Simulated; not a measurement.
# ClGaH2: molecular dynamics, part 2 of 2

Purpose: to follow the molecule's vibrations and see whether its bonds hold. The start is relaxed first. Runs: 250 steps of 1 fs at constant energy, with velocities drawn for 2000 K; 250 steps of 1 fs at constant energy, with velocities drawn for 300 K.

RKS PBE0/def2-SVP. Earlier steps stand in the parts before.

**8. Run 2**

250 steps of 1 fs at constant energy, with velocities drawn for 300 K, starting from the last frame of an earlier run, with new velocities.

Input file input.yaml:

```yaml
crystal:
  periodic: [false, false, false]
  atoms:
    - { symbol: Ga, position_ang: [-0.055132, -0.002363, 0.026465] }
    - { symbol: H, position_ang: [0.459994, 0.095331, 1.480007] }
    - { symbol: Cl, position_ang: [1.863722, -0.001129, -1.070039] }
    - { symbol: H, position_ang: [-1.368201, 0.107801, -0.795754] }
basis:
  gaussian: { orbitals: def2-SVP }
hamiltonian:
  xc: pbe0
md:
  timestep: 1.0
  n_steps: 250
  ensemble: nve
  temperature: 300.0
  initial_velocities: maxwell_boltzmann
  seed: 894631
```

Command:

```
$ dft run input.yaml --threads 1 --pin off --max-ram 2048MiB --backend cpu --events-out ev --progress --plain --runs-dir out
```

The log of the run, cut to the lines that bear on the results:

```text
Warning: RAYON_NUM_THREADS=1 ignored (pool sized by the plan → 1); use --threads N
[...]
Functional definition: PBE0
[...]
616 factors; integrals over basis functions are off by at most 3.0e-4 eV
[...]
mean field -64912.43801902 eV, -2385.4880979680 hartree, gradient 5.9e-5 eV, S^2 0.000000; 0 other end points of the search recorded, 0 dependent functions left out
[...]
reference -64912.43804383 eV, -2385.4880988801 hartree; 25, 25 occupied and 35, 35 virtual orbitals, 616 factors
md step     0: t =     0.00 fs  T =   300.0 K  F+E_penalty+E_count = -64912.43801902 eV  E_kin = 0.077556 eV  conserved = -64912.36046302 eV  (21 SCF iters)
[...]
md step    18: t =    18.00 fs  T =   424.5 K  F+E_penalty+E_count = -64912.46997995 eV  E_kin = 0.109742 eV  conserved = -64912.36023814 eV  (22 SCF iters)
[...]
md step    36: t =    36.00 fs  T =   424.3 K  F+E_penalty+E_count = -64912.46972959 eV  E_kin = 0.109687 eV  conserved = -64912.36004261 eV  (22 SCF iters)
[...]
md step    54: t =    54.00 fs  T =   481.3 K  F+E_penalty+E_count = -64912.48431030 eV  E_kin = 0.124425 eV  conserved = -64912.35988518 eV  (22 SCF iters)
[...]
md step    72: t =    72.00 fs  T =   199.2 K  F+E_penalty+E_count = -64912.41124960 eV  E_kin = 0.051502 eV  conserved = -64912.35974718 eV  (26 SCF iters)
md step    73: t =    73.00 fs  T =   264.2 K  F+E_penalty+E_count = -64912.42827427 eV  E_kin = 0.068294 eV  conserved = -64912.35998020 eV  (23 SCF iters)
md step    74: t =    74.00 fs  T =   338.6 K  F+E_penalty+E_count = -64912.44777321 eV  E_kin = 0.087542 eV  conserved = -64912.36023133 eV  (23 SCF iters)
```

**9. More of the same log: dynamics from the last frame of an earlier run**

Output, continued, cut to the lines that bear on the results:

```text
md step    75: t =    75.00 fs  T =   407.9 K  F+E_penalty+E_count = -64912.46583321 eV  E_kin = 0.105449 eV  conserved = -64912.36038392 eV  (22 SCF iters)
[...]
md step    99: t =    99.00 fs  T =   301.4 K  F+E_penalty+E_count = -64912.43843201 eV  E_kin = 0.077910 eV  conserved = -64912.36052177 eV  (28 SCF iters)
[...]
md step   123: t =   123.00 fs  T =   314.5 K  F+E_penalty+E_count = -64912.44154893 eV  E_kin = 0.081307 eV  conserved = -64912.36024179 eV  (22 SCF iters)
[...]
md step   147: t =   147.00 fs  T =   615.7 K  F+E_penalty+E_count = -64912.51956149 eV  E_kin = 0.159181 eV  conserved = -64912.36038068 eV  (22 SCF iters)
[...]
md step   169: t =   169.00 fs  T =   455.3 K  F+E_penalty+E_count = -64912.47769905 eV  E_kin = 0.117707 eV  conserved = -64912.35999175 eV  (27 SCF iters)
md step   170: t =   170.00 fs  T =   452.5 K  F+E_penalty+E_count = -64912.47690772 eV  E_kin = 0.116982 eV  conserved = -64912.35992574 eV  (27 SCF iters)
```

**10. The output, continued: dynamics from the last frame of an earlier run**

Output, continued, cut to the lines that bear on the results:

```text
md step   171: t =   171.00 fs  T =   463.5 K  F+E_penalty+E_count = -64912.47983488 eV  E_kin = 0.119830 eV  conserved = -64912.36000506 eV  (27 SCF iters)
[...]
md step   191: t =   191.00 fs  T =   563.4 K  F+E_penalty+E_count = -64912.50630984 eV  E_kin = 0.145650 eV  conserved = -64912.36066022 eV  (22 SCF iters)
[...]
md step   211: t =   211.00 fs  T =   507.0 K  F+E_penalty+E_count = -64912.49101672 eV  E_kin = 0.131080 eV  conserved = -64912.35993659 eV  (22 SCF iters)
[...]
md step   231: t =   231.00 fs  T =   275.9 K  F+E_penalty+E_count = -64912.43175706 eV  E_kin = 0.071318 eV  conserved = -64912.36043927 eV  (28 SCF iters)
[...]
md step   249: t =   249.00 fs  T =   475.7 K  F+E_penalty+E_count = -64912.48340034 eV  E_kin = 0.122982 eV  conserved = -64912.36041794 eV  (22 SCF iters)
[...]
md step   250: t =   250.00 fs  T =   428.6 K  F+E_penalty+E_count = -64912.47102762 eV  E_kin = 0.110807 eV  conserved = -64912.36022046 eV  (22 SCF iters)
Total energy: -64912.47105252 eV, -2385.4893119271 hartree
Atom 0 at    -0.049454    -0.001151     0.024711 Å, force     0.062567     0.352691    -0.035782 eV/Å
Atom 1 at     0.101265     0.054931     1.588453 Å, force     0.142551    -0.128621    -0.106880 eV/Å
Atom 2 at     1.866474    -0.003025    -1.074100 Å, force    -0.840702    -0.062940     0.281416 eV/Å
Atom 3 at    -1.498981     0.131039    -0.640023 Å, force     0.635584    -0.161129    -0.138754 eV/Å
Dipole moment:    -0.331630    -0.040887     0.146693 e Å
```

Run time: 4.5 min. Hardware: 1 thread of Intel Xeon Platinum 8488C (Sapphire Rapids), shared host; peak memory 0.13 GiB.

**11. The trajectory**

One step in 10; energies are changes from step 0:

| time (fs) | T (K) | potential energy change (meV/atom) | total energy change (meV/atom) |
| --- | --- | --- | --- |
| 0.0 | 300 | 0.0 | 0.00 |
| 10.0 | 570 | -17.5 | -0.03 |
| 20.0 | 318 | -1.0 | 0.17 |
| 30.0 | 439 | -8.9 | 0.13 |
| 40.0 | 358 | -3.7 | 0.07 |
| 50.0 | 468 | -10.9 | -0.02 |
| 60.0 | 560 | -16.8 | -0.02 |
| 70.0 | 147 | 10.1 | 0.21 |
| 80.0 | 637 | -21.7 | 0.06 |
| 90.0 | 350 | -3.2 | 0.03 |
| 100.0 | 336 | -2.3 | 0.00 |
| 110.0 | 630 | -21.3 | 0.02 |
| 120.0 | 336 | -2.2 | 0.16 |
| 130.0 | 222 | 5.2 | 0.13 |
| 140.0 | 626 | -21.1 | -0.02 |
| 150.0 | 470 | -11.0 | 0.03 |
| 160.0 | 212 | 5.8 | 0.14 |
| 170.0 | 453 | -9.7 | 0.13 |
| 180.0 | 399 | -6.3 | 0.08 |
| 190.0 | 547 | -16.0 | -0.03 |
| 200.0 | 268 | 2.1 | 0.08 |
| 210.0 | 451 | -9.7 | 0.13 |
| 220.0 | 501 | -12.9 | 0.12 |
| 230.0 | 236 | 4.2 | 0.07 |
| 240.0 | 554 | -16.5 | -0.03 |
| 250.0 | 429 | -8.3 | 0.06 |

time (fs), T (K) and a bar:
```
      0.0        300 #######
     11.0        551 ######################
     22.0        292 #######
     33.0        527 #####################
     43.0        331 #########
     54.0        481 ##################
     65.0        323 #########
     76.0        463 #################
     87.0        434 ###############
     98.0        248 ####
    109.0        647 ############################
    120.0        336 #########
    130.0        222 ##
    141.0        675 ##############################
    152.0        307 ########
    163.0        325 #########
    174.0        503 ####################
    185.0        393 #############
    196.0        424 ###############
    207.0        312 ########
    217.0        638 ############################
    228.0        183 
    239.0        505 ####################
    250.0        429 ###############
```

Maxima of the velocity power spectrum (cm⁻¹, relative height; resolution about 270 cm⁻¹): 570 (100), 2000 (21).

**12. Positions and forces**

Extended XYZ, with forces in eV/Å:

```xyz
4
time_fs=31.0 T=480 dE=-0.0463
Ga   -0.023    0.000    0.025   -0.342   -0.010   -0.134
H    -0.232    0.039    1.556    0.373    0.013    0.257
Cl    1.815   -0.001   -1.064    0.405    0.011    0.159
H    -1.186   -0.046   -0.975   -0.437   -0.015   -0.282
4
time_fs=62.0 T=428 dE=-0.0324
Ga   -0.037    0.003    0.013    0.747   -0.214    0.784
H     0.264    0.012    1.539   -0.031    0.128    0.176
Cl    1.835    0.000   -1.051   -0.150    0.055   -0.292
H    -1.427   -0.172   -0.556   -0.565    0.031   -0.667
4
time_fs=94.0 T=162 dE=0.0365
Ga   -0.046   -0.006    0.036    1.088    0.603   -0.386
H     0.004    0.311    1.548   -0.025   -0.243    0.146
Cl    1.849    0.001   -1.081   -0.138   -0.138    0.483
H    -1.044    0.040   -1.097   -0.925   -0.222   -0.243
4
time_fs=125.0 T=301 dE=-0.0004
Ga   -0.024    0.009    0.006   -0.257   -0.707    1.126
H     0.307   -0.078    1.548   -0.246    0.293   -0.121
Cl    1.807   -0.007   -1.035    0.612    0.161   -0.712
H    -1.387   -0.316   -0.651   -0.109    0.253   -0.293
4
time_fs=156.0 T=202 dE=0.0258
Ga   -0.042   -0.003    0.035   -0.249    0.708   -0.603
H    -0.265    0.281    1.576    0.486   -0.299   -0.193
Cl    1.857   -0.004   -1.084   -0.553   -0.129    0.637
H    -1.290    0.099   -0.953    0.316   -0.280    0.159
4
time_fs=188.0 T=457 dE=-0.0403
Ga   -0.035    0.008    0.014   -0.210   -0.449    0.306
H     0.380   -0.060    1.541   -0.469    0.153   -0.206
Cl    1.828   -0.009   -1.048    0.121    0.089   -0.415
H    -1.412   -0.144   -0.790    0.558    0.207    0.316
4
time_fs=219.0 T=537 dE=-0.0608
Ga   -0.028    0.003    0.024   -0.727    0.037   -0.567
H     0.027   -0.004    1.596   -0.052   -0.006   -0.271
Cl    1.818   -0.006   -1.060    0.425   -0.010    0.019
H    -1.201    0.029   -1.097    0.354   -0.021    0.819
4
time_fs=250.0 T=429 dE=-0.0330
Ga   -0.050   -0.001    0.025    0.063    0.353   -0.036
H     0.101    0.055    1.589    0.143   -0.129   -0.107
Cl    1.867   -0.003   -1.074   -0.841   -0.063    0.281
H    -1.499    0.131   -0.640    0.636   -0.161   -0.139
```

On run 2: The temperature starts at 300 K and averages 413 K in the second half, where it ranges from 150 to 698 K; the start was no minimum (force components up to 1.1 eV/Å), and the potential energy that it sheds (7 meV/atom) turns into motion, which in so few atoms is no thermal temperature. The total energy strays from its start by at most 0.24 meV/atom, 0.9 % of the mean kinetic energy, so a step of 1 fs is short enough over this time. The bonding pattern survives the run.

**13. What came out**

What follows sums up all 2 parts.

| quantity | value |
| --- | --- |
| relaxation of the start | 3 moves, 0.097 eV lower |
| run 1: length | 250 steps of 1 fs |
| run 1: temperature, first and last step | 2000 and 1477 K |
| run 1: temperature, second half | mean 1040 K, from 69 to 1831 K |
| run 1: potential energy, second half | +62 meV/atom from this run's first step |
| run 1: largest change of the total energy | 0.55 meV/atom |
| run 1: bonds formed or broken | 0 |
| run 2: length | 250 steps of 1 fs |
| run 2: temperature, first and last step | 300 and 429 K |
| run 2: temperature, second half | mean 413 K, from 150 to 698 K |
| run 2: potential energy, second half | -7 meV/atom from this run's first step |
| run 2: largest change of the total energy | 0.24 meV/atom |
| run 2: bonds formed or broken | 0 |

**Reading.** Mean temperatures of the second halves: 1040 K, 413 K. No bond formed or broke in any run. Averages from a run of 250 fs with 4 atoms are rough. The nuclei move classically, without zero-point motion, which matters most for hydrogen.
